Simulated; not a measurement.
This script for a relaxed scan of one distance of Cl₂GeH₂, SMILES [Cl][GeH2][Cl] with the DFT code, driven from Python holds a mistake.

`run_relaxed_scan.py`
```python
# -*- coding: utf-8 -*-
'''One bond of Cl2GeH2 held at set lengths while the rest relaxes.'''

import warnings

import dft as az
import numpy as np

params = {
    'basis': 'def2-SVP',
    'functional': 'PBE0',
}


def main():
    warnings.simplefilter('ignore', az.DeckWarning)

    system = (
        az.Crystal.molecule()
        .atom('Cl', (-1.7732, -0.1798, 1.0313))
        .atom('Ge', (0.0027, 0.0665, -0.1238))
        .atom('Cl', (1.5546, -1.0546, 0.8237))
        .atom('H', (-0.143, -0.4638, -1.5608))
        .atom('H', (0.4089, 1.558, -0.2118))
    )

    model = system.calculation()
    model = model.basis(gaussian=params['basis'])
    model = model.functional(params['functional'])
    symbols = [site.symbol for site in system.cartesian_sites]
    pairs = [(0, 1), (1, 2), (1, 3), (1, 4)]
    print('held (A)   E (eV)        ', '  '.join(f'{symbols[i]}{i}-{symbols[j]}{j}' for i, j in pairs))
    for length in [1.96, 2.13, 2.3, 2.56, 2.88]:
        summary = model.relax(constraints=[az.DistanceConstraint((0, 1), at=length)], force_tolerance=0.02, max_steps=60).run(threads=1).report()
        xyz = np.array(summary['positions_ang'])
        print(f'{length:6.2f} {summary["free_energy_ev"]:14.5f}  ', '  '.join(f'{np.linalg.norm(xyz[i] - xyz[j]):.3f}' for i, j in pairs))


if __name__ == '__main__':
    main()
```

```console
$ python run_relaxed_scan.py
held (A)   E (eV)         Cl0-Ge1  Ge1-Cl2  Ge1-H3  Ge1-H4
Traceback (most recent call last):
  File "run_relaxed_scan.py", line 40, in <module>
    main()
    ~~~~^^
  File "run_relaxed_scan.py", line 34, in main
    summary = model.relax(constraints=[az.DistanceConstraint((0, 1), at=length)], force_tolerance=0.02, max_steps=60).run(threads=1).report()
TypeError: 'dict' object is not callable
```

Find the fault and give the corrected script.

The fault: report is a dict, not a method. The change:

```diff
--- before
+++ after
@@ -33,3 +33,3 @@
     for length in [1.96, 2.13, 2.3, 2.56, 2.88]:
-        summary = model.relax(constraints=[az.DistanceConstraint((0, 1), at=length)], force_tolerance=0.02, max_steps=60).run(threads=1).report()
+        summary = model.relax(constraints=[az.DistanceConstraint((0, 1), at=length)], force_tolerance=0.02, max_steps=60).run(threads=1).report
         xyz = np.array(summary['positions_ang'])
```

The mended script runs so:

```console
$ python run_relaxed_scan.py
held (A)   E (eV)         Cl0-Ge1  Ge1-Cl2  Ge1-H3  Ge1-H4
  1.96   -81567.54212   1.960  2.163  1.533  1.533
  2.13   -81567.94243   2.130  2.152  1.531  1.530
  2.30   -81567.79432   2.300  2.142  1.529  1.530
  2.56   -81567.13810   2.560  2.131  1.527  1.527
  2.88   -81566.18475   2.880  2.122  1.526  1.526
```

Reading the output:
- Total energies depend on the basis set; only differences at equal settings carry meaning.
- The energies are electronic: no zero-point or thermal terms, and the basis set is short of its limit.
- The script silences the warnings on its input, which a real study should read.
- It ran for 64 s on 1 thread of Arm Neoverse V1, with other jobs on the host, peak memory 0.24 GiB.
